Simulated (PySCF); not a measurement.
# One shape, several levels: singlet SnH2F+

We compute a comparison of 3 runs (BCCD(T)/STO-6G, CCSDT(Q)/STO-6G, QCISD(T)/STO-6G) of singlet SnH2F+. 

The calculation is run with PySCF 2.14.0.

4 further runs of the same task are left out: 4 set aside as unsound or not needed.

## 1. The structure to begin with

SnH2F+: 4 atoms, total charge +1, spin state singlet. As SMILES of the parent species, `[F][SnH2]`. The coordinates come from a PBE0-D4/def2-TZVP relaxation. That shape belongs to the parent species and isn't relaxed for this state.

Bond lengths: F1–Sn2 1.932 Å, Sn2–H3 1.726 Å, Sn2–H4 1.726 Å. Angles: F1–Sn2–H3 103.3°, F1–Sn2–H4 103.3°, H3–Sn2–H4 113.3°.

## 2. A single-point energy at BCCD(T)/STO-6G (run 1)

Input file job.py:

```python
from pyscf import gto, scf, cc
from pyscf.cc.bccd import bccd_kernel_

system = gto.M(
    atom='''
F   -1.552600  -0.190000   0.640700
Sn   0.028300  -0.242200  -0.468300
H    1.184100  -1.054400   0.524100
H    0.395700   1.426200  -0.716700
''',
    verbose=3,
    charge=1,
    basis='sto-6g',
    max_memory=1860,
)

myscf = scf.RHF(system)
myscf.conv_tol = 1e-10
myscf.kernel()
if not myscf.converged:
    myscf = myscf.newton().run(myscf.mo_coeff, myscf.mo_occ)

mycc = cc.CCSD(myscf, frozen=19).run()
mycc = bccd_kernel_(mycc, diis=True)
e_t = mycc.ccsd_t()
e_final = mycc.e_tot + e_t
print('Final energy', e_final)
```

Command:

```
$ OMP_NUM_THREADS=1 python job.py
```

The log of the run:

```text
converged SCF energy = -6094.21107144583
E(CCSD) = -6094.304747696749  E_corr = -0.09367625091455521
BCCD loop starts.

[... 29 lines left out ...]
CCSD converged
[... 30 lines left out ...]
CCSD converged
[... 25 lines left out ...]
CCSD converged
[... 22 lines left out ...]
CCSD converged
[... 3 lines left out ...]
******** <class 'pyscf.cc.ccsd.CCSD'> ********
CC2 = 0
CCSD nocc = 11, nmo = 15
frozen orbitals 19
max_cycle = 50
direct = 0
conv_tol = 1e-07
conv_tol_normt = 1e-05
diis_space = 6
diis_start_cycle = 0
diis_start_energy_diff = 1e+09
Init E_corr(CCSD) = -0.106349670379427
cycle = 1  E_corr(CCSD) = -0.106352595620098  dE = -2.92524067e-06  norm(t1,t2) = 1.91918e-05
cycle = 2  E_corr(CCSD) = -0.10635040334911  dE = 2.19227099e-06  norm(t1,t2) = 7.61969e-06
cycle = 3  E_corr(CCSD) = -0.10635125836631  dE = -8.550172e-07  norm(t1,t2) = 5.80034e-06
cycle = 4  E_corr(CCSD) = -0.106351248531902  dE = 9.8344078e-09  norm(t1,t2) = 1.37379e-06
CCSD converged
E(CCSD) = -6094.301035415522  E_corr = -0.1063512485319019
BCC iter:    4  E:   -6094.301035415522  dE:    5.402e-08  |t1|:    5.209e-06
CCSD(T) correction = -0.0123375457832522
Final energy -6094.313372961306
```

Run time: 4.5 s. Hardware: 1 thread of Arm Neoverse N1, shared host; peak memory 0.11 GiB.

## 3. A single-point energy at CCSDT(Q)/STO-6G (run 2)

Input file input.xyz:

```xyz
4
FH2Sn
F     -1.552600    -0.190000     0.640700
Sn     0.028300    -0.242200    -0.468300
H      1.184100    -1.054400     0.524100
H      0.395700     1.426200    -0.716700
```

Input file calc.py:

```python
from pyscf import gto, scf, cc

system = gto.M(
    atom='input.xyz',
    verbose=3,
    spin=0,
    max_memory=1860,
    charge=1,
    basis='sto-6g',
)

hf = scf.RHF(system)
hf.conv_tol = 1e-10
hf.kernel()
if not hf.converged:
    hf = hf.newton().run(hf.mo_coeff, hf.mo_occ)

mycc = cc.CCSDT(hf, frozen=19)
mycc.kernel()
e_bracket, e_q = mycc.ccsdt_q()
energy = mycc.e_tot + e_q
print('Final energy', energy)
```

Command:

```
$ OMP_NUM_THREADS=1 python calc.py
```

The log of the run:

```text
converged SCF energy = -6094.21107144583
_make_eris_incore_RCCSDT

WARN: A large `blksize` is being used, which may cause large memory consumption
      for storing contraction intermediates. If memory is sufficient, consider using
      `pyscf.cc.rccsdt_highm.RCCSDT` instead.

RCCSDT converged
E(RCCSDT) = -6094.316286027566   E_corr = -0.1052145817322879
E_corr(same-spin) = -0.0135315364686621
E_corr(oppo-spin) = -0.0916830452636258
_make_eris_incore_RCCSDT
Final energy -6094.318226879594
```

It took 11 s on 1 thread of Arm Neoverse N1, shared host; peak memory 0.12 GiB.

## 4. The energy at QCISD(T)/STO-6G (run 3)

Input file start.xyz:

```xyz
4

F     -1.552600    -0.190000     0.640700
Sn     0.028300    -0.242200    -0.468300
H      1.184100    -1.054400     0.524100
H      0.395700     1.426200    -0.716700
```

Input file run.py:

```python
from pyscf import gto, cc

system = gto.M(
    atom='start.xyz',
    spin=0,
    max_memory=1860,
    charge=1,
    basis='sto-6g',
    verbose=4,
)

hf = system.RHF()
hf.conv_tol = 1e-10
hf.kernel()
if not hf.converged:
    hf = hf.newton().run(hf.mo_coeff, hf.mo_occ)

mycc = cc.QCISD(hf, frozen=19)
mycc.kernel()
e_t = mycc.qcisd_t()
etot = mycc.e_tot + e_t
print('E(%s) = %.9f' % ('QCISD(T)', etot))
```

Command:

```
$ OMP_NUM_THREADS=1 python run.py
```

The log of the run:

```text
PySCF version 2.14.0

[... 60 lines left out ...]
converged SCF energy = -6094.21107144583
[... 11 lines left out ...]
Init t2, MP2 energy = -6094.27851910487  E_corr(MP2) -0.0674476590377227
[... 16 lines left out ...]
QCISD converged
[... 2 lines left out ...]
E(QCISD(T)) = -6094.319731127
```

Wall time 3.9 s (1 thread of Arm Neoverse N1, shared host); peak memory 0.12 GiB.

## 5. All runs side by side

| run | level | energy (Eh) | correlation energy (mEh) | (T) correction (mEh) | wall time |
| --- | --- | --- | --- | --- | --- |
| 1 | BCCD(T)/STO-6G | -6094.313373 | -102.3 | -12.34 | 4.5 s |
| 2 | CCSDT(Q)/STO-6G | -6094.318227 | -107.2 | – | 11 s |
| 3 | QCISD(T)/STO-6G | -6094.319731 | -108.7 | -6.14 | 3.9 s |

## 6. Outcome

| quantity | value |
| --- | --- |
| run 3: total energy | -6094.31973 Eh |
| run 3: HOMO energy (Hartree–Fock orbitals) | -17.05 eV |
| run 3: LUMO energy (Hartree–Fock orbitals) | -5.43 eV |
| run 3: HOMO–LUMO gap (Hartree–Fock orbitals) | 11.62 eV |
| run 3: correlation energy (19 core orbitals frozen) | -108.7 mEh |
| run 3: (T) correction | -6.14 mEh |
| run 3: T1 diagnostic | 0.052 |

What this shows: In run 3 the T1 diagnostic is large, so a single reference may not serve. In runs 1, 2, 3 the basis is minimal, so the values are rough. In runs 1, 2, 3 relativity is left out where basis or elements ask for it. All runs together took 20 s, the longest 11 s.
